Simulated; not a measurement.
# ErH: a trial structure relaxed

Aim: relax a trial structure of ErH and see where it ends.

Method: DFT PBE, scalar-relativistic, plane waves, PAW; 4f electrons in the core of a trivalent norm-conserving potential.

2 further runs of the same task are left out: 1 that didn't finish, 1 set aside as unsound or not needed. Runs told in other sessions of the task aren't counted.

### 1 The system as given

The structure is cubic, space group Pm-3m (No. 221). Conventional cell: a = 3.431 Å, b = 3.431 Å, c = 3.431 Å, α = 90.00°, β = 90.00°, γ = 90.00°. Er (site symmetry m-3m) is surrounded by 8 H at 2.97 Å. H (site symmetry m-3m) is surrounded by 8 Er at 2.97 Å.

Structure file:

```xyz
2
Lattice="3.4310 0.0000 0.0000 0.0000 3.4310 0.0000 0.0000 0.0000 3.4310" Properties=species:S:1:pos:R:3 pbc="T T T"
Er    0.0000    0.0000    0.0000
H     1.7155    1.7155    1.7155
```

The cell is invented: species swapped into a database cell of SrMg (Pm-3m, No. 221), with H on the Sr sites and Er on the Mg sites. The dimensions are guesses.

### 2 The guess as it stands, on a coarse mesh

input.yaml reads:

```yaml
crystal:
  lattice:
    - [3.43101542, 0.0, 0.0]
    - [0.0, 3.43101542, 0.0]
    - [0.0, 0.0, 3.43101542]
  atoms:
    - { symbol: Er, position: [0.0, 0.0, 0.0] }
    - { symbol: H, position: [0.5, 0.5, 0.5] }
basis:
  ecutwfc: 770
kpoints:
  mp_grid: { grid: [6, 6, 6] }
hamiltonian:
  xc: pbe
  pseudopotentials:
    kind: paw
    paw: { Er: "pseudopotentials/pbe/nc/lanthanide_3plus/Er.nc.paw" }
scf:
  occupations: { method: gaussian, width: 0.1 }
  lower_state_search: "off"
output:
  forces: true
  stress: true
  eigenvalues: true
```

Command:

```console
$ dft run input.yaml --threads 1 --pin off --max-ram 2560MiB --backend cpu --events-out ev --progress --plain --runs-dir out
```

What it wrote (excerpt; [...] marks lines left out):

```text
Warning: RAYON_NUM_THREADS=1 ignored (pool sized by the plan → 1); use --threads N
Er: read from a norm-conserving record beside PAW files; such a site has no one-centre terms, and under a hybrid no exact exchange with its core (scaled_semilocal), whatever hamiltonian.pseudopotentials.frozen_core_exchange says
[...]
Pseudopotentials: kind: paw
Pseudopotential: Er, nc, valence charge 11, recommended cutoff 761.918815 eV (normal), <dir>
Pseudopotential: H, paw, valence charge 1, recommended cutoff 420 eV (normal), H.paw
Functional definition: PBE
[...]
Crystal: 2 atoms, lattice volume = 40.389 Å³
Basis set: ecut = 770 eV, 1935 PW (Γ), exchange–correlation on 64×64×64 points (8 copies of the dense FFT grid, shifted against one another)
Bands: 10, of which v1, the nominal top of the filled ones, is band 6 counted from 1 (5 counted from 0)
Symmetry: 48 space group operations
Space group: Pm-3m (ITA 221), of the structure as read, at distance tolerance 3.4e-5 Å
k-points: 20 of 216
[...]
SCF iter   1: F=—  HF=-1243.540558 eV  |F-HF|=—  |Δ(HF+E_count)|=         —  Δρ=2.14e-2  dr2=3.53e-1  ethr=3.10e-3  ⟨swp⟩=5.0  Hψ=1111  notcnv=0
[...]
SCF iter   7: F=-1243.427438 eV  HF=-1243.427438 eV  |F-HF|=1.10e-8  |Δ(HF+E_count)|=   1.27e-7  Δρ=8.81e-6  dr2=2.01e-8  ethr=8.33e-10  ⟨swp⟩=3.2  Hψ=853  notcnv=0
[...]
SCF converged after 7 iterations
Free energy (F): -1243.427438 eV
[...]
E sigma→0 (E₀):  -1243.423454 eV
Entropy (-TS):   -0.007970 eV (-3.985 meV/atom)
Fermi energy:    7.750403 eV
[...]
--- Forces (eV/Å), atoms counted from 1 ---
  atom   1  Er    -0.00000000     0.00000000     0.00000000
  atom   2  H      0.00000000     0.00000000    -0.00000000
[...]
--- Stress (GPa, compression-positive) ---
       -8.275983       0.000000       0.000000
        0.000000      -8.275983      -0.000000
        0.000000       0.000000      -8.275983
  P = ⅓ Tr σ = -8.2760 GPa (-82.760 kbar)
--- Band table (eV; the first three rows and the last of 20) ---
  k-point 0: bands = ["-43.9133", "-17.5090", "-17.5090", "-17.5090", "1.0632", "7.3128", "7.3128", "11.4723", "12.6091", "12.6091"]
[...]
```

Run time: 2.6 s. Hardware: 1 thread of Intel Xeon at 2.50GHz (Skylake/Cascade Lake), shared host; peak memory 0.3 GiB.

The probe gives pressure -8.3 GPa, largest force 0.00 eV/Å, gap on this mesh none (metal). A cheap, loose relaxation comes first.

### 3 Coarse relaxation

input.yaml: that of step 2 with these lines changed.

```diff
@@ -24 +24,6 @@
   eigenvalues: true
+relax:
+  adjacent_minimum: "off"
+  f_tol: 0.04
+  max_steps: 70
+  cell: { stress_tol: 0.4 }
```

Command:

```console
$ dft run input.yaml --threads 1 --pin off --max-ram 2560MiB --backend cpu --events-out ev --progress --plain --runs-dir out
```

What it wrote:

```text
Warning: RAYON_NUM_THREADS=1 ignored (pool sized by the plan → 1); use --threads N
Er: read from a norm-conserving record beside PAW files; such a site has no one-centre terms, and under a hybrid no exact exchange with its core (scaled_semilocal), whatever hamiltonian.pseudopotentials.frozen_core_exchange says
Engine: dft, x86_64-unknown-linux-gnu
[... 4 set-up lines as earlier in the session ...]
  parameter kappa = 0.804
  parameter beta = 0.06672455060314922
  exchange = pbe_x(kappa = kappa, mu = beta*pi^2/3)
  correlation = pbe_c(beta = beta)
Crystal: 2 atoms, lattice volume = 40.389 Å³
Basis set: ecut = 770 eV, 1935 PW (Γ), exchange–correlation on 64×64×64 points (8 copies of the dense FFT grid, shifted against one another)
Bands: 10, of which v1, the nominal top of the filled ones, is band 6 counted from 1 (5 counted from 0)
[... 2 set-up lines as earlier in the session ...]
k-points: 20 of 216
Non-local potential: Er, projectors of the file, l = 0: 2, l = 1: 2, l = 2: 2, l = 3: 1
Non-local potential: H, projectors of the file, l = 0: 2, l = 1: 1
PAW form: soft (Blöchl's): semilocal exchange-correlation on the pseudo side does not see the compensation charge
PAW one-centre angular grid: H, 110 points (default); XC on 64 Gauss nodes
Initial density: superposition of atomic densities (chi_scale 0.1, normalization cell, long waves kept (reshape's long-wave potential 0.00 eV rms))
Initial wavefunctions: pseudopotential atomic-orbital guess
Functional: x = pbe(κ = 0.804, μ = 0.2195149727645171), c = pbe(β = 0.06672455060314922)
SCF iter   1: F=—  HF=-1243.540558 eV  |F-HF|=—  |Δ(HF+E_count)|=         —  Δρ=2.14e-2  dr2=3.53e-1  ethr=3.10e-3  ⟨swp⟩=5.0  Hψ=1111  notcnv=0
preconditioner: auto → none  [insulator: Δε(μ)=0.266 eV  Ē_g=5.136 eV  σ=0.100 eV  W_gap=0.75  n_scr=6 (ndim 8)  ℏωp=11.7 eV  f_vac=0.000  D(μ)=0.99/eV (n_scr^D=6)  ε∞_Penn≈6.2]
SCF iter   2: F=—  HF=-1243.423289 eV  |F-HF|=—  |Δ(HF+E_count)|=   1.17e-1  Δρ=6.86e-3  dr2=9.11e-3  ethr=2.94e-3  ⟨swp⟩=2.8  Hψ=482  notcnv=0  defer=1
SCF iter   3: F=—  HF=-1243.425934 eV  |F-HF|=—  |Δ(HF+E_count)|=   2.64e-3  Δρ=3.40e-3  dr2=1.98e-3  ethr=7.59e-5  ⟨swp⟩=1.9  Hψ=240  notcnv=0  defer=1
SCF iter   4: F=—  HF=-1243.427440 eV  |F-HF|=—  |Δ(HF+E_count)|=   1.51e-3  Δρ=3.01e-4  dr2=2.85e-5  ethr=1.65e-5  ⟨swp⟩=2.0  Hψ=235  notcnv=0  defer=1
SCF iter   5: F=—  HF=-1243.427438 eV  |F-HF|=—  |Δ(HF+E_count)|=   2.04e-6  Δρ=7.86e-5  dr2=1.62e-6  ethr=2.38e-7  ⟨swp⟩=2.6  Hψ=322  notcnv=0  defer=1
SCF iter   6: F=—  HF=-1243.427439 eV  |F-HF|=—  |Δ(HF+E_count)|=   2.47e-7  Δρ=4.04e-5  dr2=4.21e-7  ethr=8.33e-10  ⟨swp⟩=7.4  Hψ=1215  notcnv=0
SCF iter   7: F=-1243.427438 eV  HF=-1243.427438 eV  |F-HF|=1.10e-8  |Δ(HF+E_count)|=   1.27e-7  Δρ=8.81e-6  dr2=2.01e-8  ethr=8.33e-10  ⟨swp⟩=3.2  Hψ=853  notcnv=0
SCF 1 converged in 7 iterations: F = -1243.427438 eV  dr2 = 2.01e-8
relax step   1: F+E_penalty+E_count = -1243.42743844 eV  Δ(F+E_penalty+E_count) = +0.000e0 eV  max|allowed force component| = 3.328e-31 eV/Å  Δτ_max = 0.0000 Å  P = -8.276 GPa  Ω = 40.389 Å³  (7 SCF iters, dr2 threshold 1.00e-7 eV, accepted)
Crystal: 2 atoms, lattice volume = 34.766 Å³
Basis set: ecut = 770 eV, 1743 PW (Γ), exchange–correlation on 64×64×64 points (8 copies of the dense FFT grid, shifted against one another)
Initial density: handed on by an earlier stage of this run
Initial wavefunctions: those handed on with the density
iter 1 solved again at ethr=1.13e-5 eV; its pass at ethr=3.10e-3 eV (dr2=1.36e-3 eV) is discarded
SCF iter   1: F=—  HF=-1243.656349 eV  |F-HF|=—  |Δ(HF+E_count)|=         —  Δρ=2.74e-3  dr2=1.37e-3  ethr=1.13e-5  ⟨swp⟩=1.8  Hψ=1695  notcnv=0
preconditioner: auto → none  [metal: Δε(μ)=0.151 eV  Ē_g=5.410 eV  σ=0.100 eV  W_gap=0.49  n_scr=6 (ndim 8)  ℏωp=12.6 eV  f_vac=0.000  D(μ)=2.02/eV (n_scr^D=18)]
SCF iter   2: F=—  HF=-1243.656313 eV  |F-HF|=—  |Δ(HF+E_count)|=   3.61e-5  Δρ=1.32e-3  dr2=3.12e-4  ethr=1.13e-5  ⟨swp⟩=1.0  Hψ=200  notcnv=0
SCF iter   3: F=—  HF=-1243.656326 eV  |F-HF|=—  |Δ(HF+E_count)|=   1.31e-5  Δρ=5.19e-5  dr2=8.48e-7  ethr=2.60e-6  ⟨swp⟩=1.1  Hψ=214  notcnv=0
SCF iter   4: F=—  HF=-1243.656328 eV  |F-HF|=—  |Δ(HF+E_count)|=   1.26e-6  Δρ=1.82e-5  dr2=4.88e-8  ethr=1.67e-9  ⟨swp⟩=7.0  Hψ=1082  notcnv=0
SCF iter   5: F=-1243.656328 eV  HF=-1243.656328 eV  |F-HF|=3.25e-9  |Δ(HF+E_count)|=   4.84e-8  Δρ=4.30e-6  dr2=2.18e-9  ethr=4.06e-10  ⟨swp⟩=2.5  Hψ=656  notcnv=0
SCF 2 converged in 5 iterations: F = -1243.656328 eV  dr2 = 2.18e-9
relax step   2: F+E_penalty+E_count = -1243.65632780 eV  Δ(F+E_penalty+E_count) = -2.289e-1 eV  max|allowed force component| = 4.273e-31 eV/Å  Δτ_max = 0.0000 Å  P = -4.311 GPa  Ω = 34.766 Å³  energy of the carried Pulay correction = +1.905e-4 eV  (5 SCF iters, dr2 threshold 2.00e-7 eV, accepted)
Crystal: 2 atoms, lattice volume = 30.215 Å³
Basis set: ecut = 770 eV, 1419 PW (Γ), exchange–correlation on 64×64×64 points (8 copies of the dense FFT grid, shifted against one another)
iter 1 solved again at ethr=1.97e-5 eV; its pass at ethr=3.10e-3 eV (dr2=2.37e-3 eV) is discarded
SCF iter   1: F=—  HF=-1243.709875 eV  |F-HF|=—  |Δ(HF+E_count)|=         —  Δρ=4.16e-3  dr2=2.42e-3  ethr=1.97e-5  ⟨swp⟩=1.6  Hψ=1685  notcnv=0
preconditioner: auto → none  [metal: Δε(μ)=0.043 eV  Ē_g=6.045 eV  σ=0.100 eV  W_gap=0.23  n_scr=6 (ndim 8)  ℏωp=13.5 eV  f_vac=0.000  D(μ)=3.20/eV (n_scr^D=32)]
SCF iter   2: F=—  HF=-1243.709729 eV  |F-HF|=—  |Δ(HF+E_count)|=   1.46e-4  Δρ=1.90e-3  dr2=5.18e-4  ethr=1.97e-5  ⟨swp⟩=1.0  Hψ=200  notcnv=0
SCF iter   3: F=—  HF=-1243.709743 eV  |F-HF|=—  |Δ(HF+E_count)|=   1.38e-5  Δρ=1.64e-4  dr2=8.08e-6  ethr=4.31e-6  ⟨swp⟩=1.0  Hψ=200  notcnv=0
SCF iter   4: F=—  HF=-1243.709740 eV  |F-HF|=—  |Δ(HF+E_count)|=   2.79e-6  Δρ=2.98e-5  dr2=1.10e-7  ethr=1.67e-9  ⟨swp⟩=4.9  Hψ=1221  notcnv=0
SCF iter   5: F=-1243.709740 eV  HF=-1243.709740 eV  |F-HF|=4.53e-9  |Δ(HF+E_count)|=   1.18e-7  Δρ=6.57e-6  dr2=5.30e-9  ethr=9.20e-10  ⟨swp⟩=3.0  Hψ=832  notcnv=0
SCF 3 converged in 5 iterations: F = -1243.709740 eV  dr2 = 5.30e-9
relax step   3: F+E_penalty+E_count = -1243.70973985 eV  Δ(F+E_penalty+E_count) = -5.341e-2 eV  max|allowed force component| = 5.547e-32 eV/Å  Δτ_max = 0.0000 Å  P = +0.782 GPa  Ω = 30.215 Å³  energy of the carried Pulay correction = +3.669e-4 eV  (5 SCF iters, dr2 threshold 2.00e-7 eV, accepted)
Crystal: 2 atoms, lattice volume = 30.834 Å³
Basis set: ecut = 770 eV, 1503 PW (Γ), exchange–correlation on 64×64×64 points (8 copies of the dense FFT grid, shifted against one another)
iter 1 solved again at ethr=5.86e-7 eV; its pass at ethr=3.10e-3 eV (dr2=7.03e-5 eV) is discarded
SCF iter   1: F=—  HF=-1243.711278 eV  |F-HF|=—  |Δ(HF+E_count)|=         —  Δρ=7.39e-4  dr2=7.98e-5  ethr=5.86e-7  ⟨swp⟩=2.6  Hψ=1616  notcnv=0
preconditioner: auto → none  [metal: Δε(μ)=0.085 eV  Ē_g=6.004 eV  σ=0.100 eV  W_gap=0.42  n_scr=6 (ndim 8)  ℏωp=13.4 eV  f_vac=0.000  D(μ)=3.20/eV (n_scr^D=32)]
SCF iter   2: F=—  HF=-1243.711271 eV  |F-HF|=—  |Δ(HF+E_count)|=   6.87e-6  Δρ=3.11e-4  dr2=1.33e-5  ethr=5.86e-7  ⟨swp⟩=2.0  Hψ=280  notcnv=0
SCF iter   3: F=—  HF=-1243.711273 eV  |F-HF|=—  |Δ(HF+E_count)|=   1.83e-6  Δρ=6.63e-5  dr2=7.92e-7  ethr=1.10e-7  ⟨swp⟩=1.4  Hψ=242  notcnv=0
SCF iter   4: F=-1243.711273 eV  HF=-1243.711273 eV  |F-HF|=6.16e-9  |Δ(HF+E_count)|=   3.59e-8  Δρ=7.47e-6  dr2=7.93e-9  ethr=1.67e-9  ⟨swp⟩=6.3  Hψ=1039  notcnv=0
SCF 4 converged in 4 iterations: F = -1243.711273 eV  dr2 = 7.93e-9
relax step   4: F+E_penalty+E_count = -1243.71127313 eV  Δ(F+E_penalty+E_count) = -1.533e-3 eV  max|allowed force component| = 7.806e-32 eV/Å  Δτ_max = 0.0000 Å  P = +0.032 GPa  Ω = 30.834 Å³  energy of the carried Pulay correction = +3.416e-4 eV  (4 SCF iters, dr2 threshold 2.00e-7 eV, accepted)
Basis set: ecut = 770 eV, 1503 PW (Γ), exchange–correlation on 60×60×60 points (8 copies of the dense FFT grid, shifted against one another)
Initial wavefunctions: pseudopotential atomic-orbital guess (no wavefunctions were taken with the density)
iter 1 solved again at ethr=6.74e-8 eV; its pass at ethr=3.10e-3 eV (dr2=8.08e-6 eV) is discarded
SCF iter   1: F=—  HF=-1243.711115 eV  |F-HF|=—  |Δ(HF+E_count)|=         —  Δρ=4.13e-5  dr2=3.03e-8  ethr=6.74e-8  ⟨swp⟩=3.0  Hψ=1795  notcnv=0
preconditioner: auto → none  [metal: Δε(μ)=0.085 eV  Ē_g=6.006 eV  σ=0.100 eV  W_gap=0.42  n_scr=6 (ndim 8)  ℏωp=13.4 eV  f_vac=0.000  D(μ)=3.20/eV (n_scr^D=32)]
SCF iter   2: F=—  HF=-1243.711116 eV  |F-HF|=—  |Δ(HF+E_count)|=   1.07e-6  Δρ=2.08e-5  dr2=7.48e-9  ethr=2.52e-10  ⟨swp⟩=2.7  Hψ=319  notcnv=0
SCF iter   3: F=-1243.711117 eV  HF=-1243.711117 eV  |F-HF|=4.21e-11  |Δ(HF+E_count)|=   1.65e-7  Δρ=9.47e-7  dr2=2.26e-10  ethr=1.07e-11  ⟨swp⟩=4.0  Hψ=1088  notcnv=0
SCF 5 converged in 3 iterations: F = -1243.711117 eV  dr2 = 2.26e-10
relax step   5: F+E_penalty+E_count = -1243.71111661 eV  Δ(F+E_penalty+E_count) = +1.565e-4 eV  max|allowed force component| = 1.001e-31 eV/Å  Δτ_max = 0.0000 Å  P = +0.029 GPa  Ω = 30.834 Å³  stress off target by 2.89e-2 GPa  SCF on the basis re-selected at this cell (its energy is not comparable with the rows above)  (3 SCF iters)
basis re-selected at this cell: Δ(F+E_penalty+E_count) = +1.565e-4 eV, ΔP = -0.003 GPa vs the last step (what re-selecting the basis moved, of the pressure what is left beyond the Pulay correction that the steps carried, after the strain that the cell walked since its last selection, with what the two solves' SCF thresholds leave and, on support functions, any second-order correction that the steps lacked; it is no measure of the basis error at this ecutwfc). The dense FFT grid was sized anew with the basis: this SCF ran on 30×30×30 points, the steps before it on 32×32×32, so part of this shift can come from that change (see relax.cell in the input reference). This SCF's stress stands 2.89e-2 GPa from its target on what of the cell is left free (relax.cell.stress_tol is 4.00e-1 GPa) and its largest allowed force component is 1.00e-31 eV/Å (relax.f_tol is 4.00e-2 eV/Å): within both
SCF converged after 3 iterations
Free energy (F): -1243.711117 eV
Harris-Foulkes:  -1243.711117 eV  (|F-HF|=4.21e-11)
Internal energy: -1243.695129 eV  (E = F + TS)
E sigma→0 (E₀):  -1243.703123 eV
Entropy (-TS):   -0.015988 eV (-7.994 meV/atom)
Fermi energy:    10.791024 eV
--- Per-component energies (eV) ---
  E_band       = -132.994887
  E_kinetic    = 317.921063
  E_local      = -570.963724  (includes V_loc(G=0)·N_el)
  E_nonlocal   = -4.592613
  E_hartree    = 172.375407
  E_xc         = -322.765179
  E_vxc        = -219.626964  (∫ρ·V_xc dr)
  E_paw        = -0.390951  (= ΣΔE_a)
  E_vpaw       = -0.483752  (= ΣTr[D̂ρ^β])
  E_aug_tail   = 0.000005  (compensation charges beyond the density's cutoff)
  E_ewald      = -835.279137
  E_smearing   = -0.015988  (= −TS)
  E_closure    = -0.000000  (closes the sum)
  Σ components = -1243.711117   (vs F -1243.711117, Δ=0.00e0)
--- Forces (eV/Å), atoms counted from 1 ---
  atom   1  Er     0.00000000     0.00000000     0.00000000
  atom   2  H     -0.00000000     0.00000000     0.00000000
  max |Σ_I F_I| component: 1.94e-31 eV/Å
--- Stress (GPa, compression-positive) ---
        0.028912      -0.000000      -0.000000
       -0.000000       0.028912      -0.000000
        0.000000      -0.000000       0.028912
  P = ⅓ Tr σ = 0.0289 GPa (0.289 kbar)
--- Band table (eV; the first three rows and the last of 20) ---
  k-point 0: bands = ["-40.2200", "-13.6757", "-13.6757", "-13.6757", "2.9837", "9.9907", "9.9907", "16.4676", "17.2131", "17.2131"]
  k-point 1: bands = ["-40.2050", "-13.9181", "-13.6551", "-13.6551", "3.5323", "10.1890", "10.3600", "15.3658", "15.8787", "15.8787"]
  k-point 2: bands = ["-40.1747", "-14.3727", "-13.6136", "-13.6136", "4.9307", "9.5436", "10.6360", "14.3238", "14.3238", "16.2863"]
  k-point 19: bands = ["-40.0432", "-14.3267", "-14.3267", "-14.3267", "8.3669", "9.5728", "9.5728", "9.5728", "19.4934", "19.4934"]
--- Relaxed structure (4 steps of the walk, 4 accepted, 1 SCFs on fresh bases) ---
  F+E_penalty+E_count = -1243.71111661 eV   max|allowed force component| = 1.001e-31 eV/Å   (the final SCF, on the basis selected at the relaxed cell)
  cell:  # Å, volume = 30.8342 Å³
    - [3.1357712200495014, 1.1013911869464505e-33, 2.5679065925163143e-34]
    - [7.1620519806900325e-34, 3.1357712200495014, -2.5679065925163143e-34]
    - [2.5679065925163143e-34, -3.851859888774472e-34, 3.1357712200495014]
  atoms:
    - { symbol: Er, position: [-1.5202672175825455e-35, -1.3156158613710857e-36, 1.1965456554845831e-48] }
    - { symbol: H, position: [0.5, 0.5, 0.5] }
```

It took 13 s on 1 thread of Intel Xeon at 2.50GHz (Skylake/Cascade Lake), shared host; peak memory 0.32 GiB.

Step by step:

| step | E - E(step 1) (eV/cell) | largest force component (eV/Å) | pressure (GPa) | volume (Å³) |
| --- | --- | --- | --- | --- |
| 1 | 0.0000 | 0.0000 | -8.28 | 40.39 |
| 2 | -0.2289 | 0.0000 | -4.31 | 34.77 |
| 3 | -0.2823 | 0.0000 | 0.78 | 30.21 |
| 4 | -0.2838 | 0.0000 | 0.03 | 30.83 |
| 5 | -0.2837 | 0.0000 | 0.03 | 30.83 |

Step 1 is the start. Step 5 repeats the geometry before it on a plane-wave basis chosen anew for that cell, so its energy need not be comparable with the rows above.

|  | before | after | change |
| --- | --- | --- | --- |
| a (Å) | 3.431 | 3.136 | -8.6 % |
| b (Å) | 3.431 | 3.136 | -8.6 % |
| c (Å) | 3.431 | 3.136 | -8.6 % |
| volume (Å³/atom) | 20.19 | 15.42 | -23.7 % |
| shortest distance (Å) | 2.971 | 2.716 | -8.6 % |
| space group (0.01 Å) | Pm-3m | Pm-3m | same |

The run keeps the 48 symmetry operations of the start, so it could not have lowered the symmetry.

(Part 1 of 2 ends here.)
